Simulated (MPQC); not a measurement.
# One shape, several levels: BOF2 (SMILES [O]B(F)F)

We compute a comparison of 3 runs (UHF/STO-3G, UB3LYP/cc-pVDZ, UPBE0/def2-SVP) of BOF2. 

The results are computed with MPQC 2.3.1.

3 further runs of the same task are left out: 3 that didn't finish.

## 1. The structure to begin with

The species is BOF2 (4 atoms), meant as a doublet with charge 0. As SMILES, `[O]B(F)F`. The coordinates come from a GFN2-xTB relaxation.

Bond lengths: O1–B2 1.284 Å, B2–F3 1.337 Å, B2–F4 1.335 Å. Angles: O1–B2–F3 122.4°, O1–B2–F4 123.3°, F3–B2–F4 114.3°.

## 2. Energy and forces at UHF/STO-3G (run 1)

job.in reads:

```
% BF2O
molecule<Molecule>: (
  symmetry = c1
  unit = angstrom
  { atoms geometry } = {
    O  [ 0.503330     0.235160     1.203020 ]
    B  [ 0.015140     0.010420     0.037270 ]
    F  [ -0.280890    -1.221350    -0.390950 ]
    F  [ -0.237590     0.975770    -0.849340 ]
  }
)
basis<GaussianBasisSet>: (
  name = "STO-3G"
  molecule = $:molecule
  basisdir = "."
  puream = yes
)
mpqc: (
  checkpoint = no
  savestate = no
  restart = no
  do_energy = yes
  do_gradient = yes
  optimize = no
  mole<UHF>: (
    molecule = $:molecule
    basis = $:basis
    total_charge = 0
    multiplicity = 2
    memory = 1000000000
    print_evals = yes
    print_npa = yes
    maxiter = 120
    value_accuracy = 1e-08
    guess_wavefunction<UHF>: (
      molecule = $:molecule
      total_charge = 0
      multiplicity = 2
      memory = 1000000000
      value_accuracy = 1e-3
      basis<GaussianBasisSet>: (
        name = "STO-3G"
        molecule = $:molecule
      )
    )
  )
)
```

The basis set STO-3G is read from a file made from the Basis Set Exchange's data (not shown).

Started as:

```console
$ mpqc job.in > job.out
```

The log of the run:

```text
MPQC: Massively Parallel Quantum Chemistry
[...]
      USCF::init: total charge = 0
[...]
      iter     1 energy = -292.9548432194 delta = 4.91972e-01
[...]
  <S^2>      = 0.755461
  total scf energy = -294.4157970857
[...]
Value of the MolecularEnergy: -294.4157970857
  Gradient of the MolecularEnergy:
      1   -0.0454443491
      2   -0.0218524533
      3   -0.1085476949
      4    0.0594341188
      5    0.0303124656
      6    0.1421196457
      7   -0.0071345829
      8   -0.0112564455
      9   -0.0153246491
     10   -0.0068551868
     11    0.0027964332
     12   -0.0182473017
[...]
      symmetry = c1
[...]
      nbasis = 20
[...]
    nalpha = 16
    nbeta = 15
[...]
```

Run time: 0.24 s. Hardware: 1 thread of Arm Neoverse V1, shared host.

## 3. Energy and gradient at UB3LYP/cc-pVDZ (run 2)

run.in reads:

```
molecule<Molecule>: (
   symmetry = c1
   unit = angstrom
   { atoms geometry } = {
      O  [ 0.503330 0.235160 1.203020 ]
      B  [ 0.015140 0.010420 0.037270 ]
      F  [ -0.280890 -1.221350 -0.390950 ]
      F  [ -0.237590 0.975770 -0.849340 ]
   }
)
basis<GaussianBasisSet>: (
   name = "cc-pVDZ"
   molecule = $:molecule
   basisdir = "."
   puream = yes
)
mpqc: (
   checkpoint = no
   savestate = no
   restart = no
   do_energy = yes
   do_gradient = yes
   optimize = no
   mole<UKS>: (
      molecule = $:molecule
      basis = $:basis
      total_charge = 0
      multiplicity = 2
      memory = 1000000000
      print_evals = yes
      print_npa = yes
      maxiter = 120
      value_accuracy = 1e-08
      functional<StdDenFunctional>: ( name = "B3LYP" )
      integrator<RadialAngularIntegrator>: ( grid = xfine )
      guess_wavefunction<UHF>: (
         molecule = $:molecule
         total_charge = 0
         multiplicity = 2
         memory = 1000000000
         value_accuracy = 1e-3
         basis<GaussianBasisSet>: (
            name = "STO-2G"
            molecule = $:molecule
         )
      )
   )
)
```

The basis set cc-pVDZ is read from a file made from the Basis Set Exchange's data (not shown).

Started as:

```console
$ mpqc run.in > run.out
```

The log of the run:

```text
MPQC: Massively Parallel Quantum Chemistry
[...]
      USCF::init: total charge = 0
[...]
      iter     1 energy = -284.1055530671 delta = 4.91851e-01
[...]
  Integrated electron density error = 0.002340953666
  iter     1 energy = -299.2408138405 delta = 2.03490e-01
  Integrated electron density error = 0.001550437982
  iter     2 energy = -299.6900987325 delta = 5.99479e-02
[...]
  Integrated electron density error = 0.000001233892
  iter    76 energy = -299.8523051222 delta = 1.11347e-08
  Integrated electron density error = 0.000001233892
  iter    77 energy = -299.8523051222 delta = 1.04997e-08
  Integrated electron density error = 0.000001233893
  iter    78 energy = -299.8523051222 delta = 1.31417e-08
[...]
  <S^2>      = 0.752694
  total scf energy = -299.8523051222
[...]
  Integrated electron density error = 0.000001234077
  Total Gradient:
[...]
Value of the MolecularEnergy: -299.8523051222
  Gradient of the MolecularEnergy:
      1   -0.0256905589
      2   -0.0123901990
      3   -0.0614551812
      4    0.0322664615
      5    0.0167115573
      6    0.0773155854
      7   -0.0031435018
      8    0.0056498412
      9   -0.0096220603
     10   -0.0034324008
     11   -0.0099711995
     12   -0.0062383439
[...]
        symmetry = c1
[...]
        nbasis = 56
[...]
      nalpha = 16
      nbeta = 15
[...]
```

It took 1.8 min on 1 thread of Arm Neoverse V1, shared host; peak memory 0.38 GiB.

## 4. Energy and gradient at UPBE0/def2-SVP (run 3)

job.in reads:

```
% emacs should use -*- KeyVal -*- mode
molecule<Molecule>: (
   symmetry = c1
   unit = bohr
   { atoms geometry } = {
      O  [ 0.95115585   0.44438800   2.27337832 ]
      B  [ 0.02861045   0.01969095   0.07043009 ]
      F  [ -0.53080517  -2.30801700  -0.73878843 ]
      F  [ -0.44898003   1.84393806  -1.60501999 ]
   }
)
basis<GaussianBasisSet>: (
   name = "def2-SVP"
   molecule = $:molecule
   basisdir = "."
   puream = yes
)
mpqc: (
   checkpoint = no
   savestate = no
   restart = no
   do_energy = yes
   do_gradient = yes
   optimize = no
   mole<UKS>: (
      molecule = $:molecule
      basis = $:basis
      total_charge = 0
      multiplicity = 2
      memory = 1000000000
      print_evals = yes
      print_npa = yes
      maxiter = 120
      value_accuracy = 1e-08
      functional<SumDenFunctional>: (
         a0 = 0.25
         coefs = [ 0.75 1 ]
         funcs: [ <PBEXFunctional>: () <PBECFunctional>: () ]
      )
      integrator<RadialAngularIntegrator>: ( grid = xfine )
      guess_wavefunction<UHF>: (
         molecule = $:molecule
         total_charge = 0
         multiplicity = 2
         memory = 1000000000
         value_accuracy = 1e-3
         basis<GaussianBasisSet>: (
            name = "STO-3G"
            molecule = $:molecule
         )
      )
   )
)
```

The basis set def2-SVP is read from a file made from the Basis Set Exchange's data (not shown).

Started as:

```console
$ mpqc job.in > job.out
```

The log of the run:

```text
MPQC: Massively Parallel Quantum Chemistry
[...]
      USCF::init: total charge = 0
[...]
      iter     1 energy = -292.9548430410 delta = 4.91972e-01
[...]
  Integrated electron density error = 0.002807192784
  iter     1 energy = -298.7354636575 delta = 1.48789e-01
  Integrated electron density error = 0.001078289809
  iter     2 energy = -299.0660755616 delta = 3.07978e-02
[...]
  Integrated electron density error = 0.000002773818
  iter    78 energy = -299.3077889197 delta = 1.87768e-08
  Integrated electron density error = 0.000002773818
  iter    79 energy = -299.3077889198 delta = 1.69714e-08
  Integrated electron density error = 0.000002773818
  iter    80 energy = -299.3077889198 delta = 1.41032e-08
[...]
  <S^2>      = 0.752881
  total scf energy = -299.3077889198
[...]
  Integrated electron density error = 0.000002771224
  Total Gradient:
[...]
Value of the MolecularEnergy: -299.3077889198
  Gradient of the MolecularEnergy:
      1   -0.0243690757
      2   -0.0117810560
      3   -0.0582718196
      4    0.0367337967
      5    0.0189780718
      6    0.0879696496
      7   -0.0062591843
      8   -0.0065514754
      9   -0.0142879251
     10   -0.0061055367
     11   -0.0006455403
     12   -0.0154099049
[...]
        symmetry = c1
[...]
        nbasis = 56
[...]
      nalpha = 16
      nbeta = 15
[...]
```

Run time: 86 s. Hardware: 1 thread of Arm Neoverse V1, shared host; peak memory 0.5 GiB.

## 5. All runs side by side

```
run           level  starting guess  integration grid  energy (Eh)   ⟨S²⟩  largest force (eV/Å)  wall time
  1      UHF/STO-3G          STO-3G                 –  -294.415797  0.755                 8.073     0.24 s
  2  UB3LYP/cc-pVDZ          STO-2G             xfine  -299.852305  0.753                 4.393    1.8 min
  3  UPBE0/def2-SVP          STO-3G             xfine  -299.307789  0.753                 4.998       86 s
```

## 6. Summary of results

| quantity | value |
| --- | --- |
| run 3: total energy | -299.30779 Eh |
| run 3: ⟨S²⟩ | 0.753 |
| run 3: largest force on an atom | 4.998 eV/Å |

What this shows: Totals of different functionals can't be ranked against each other. In run 1 the basis is minimal, so the values are rough. All runs together took 3.2 min, the longest 1.8 min.
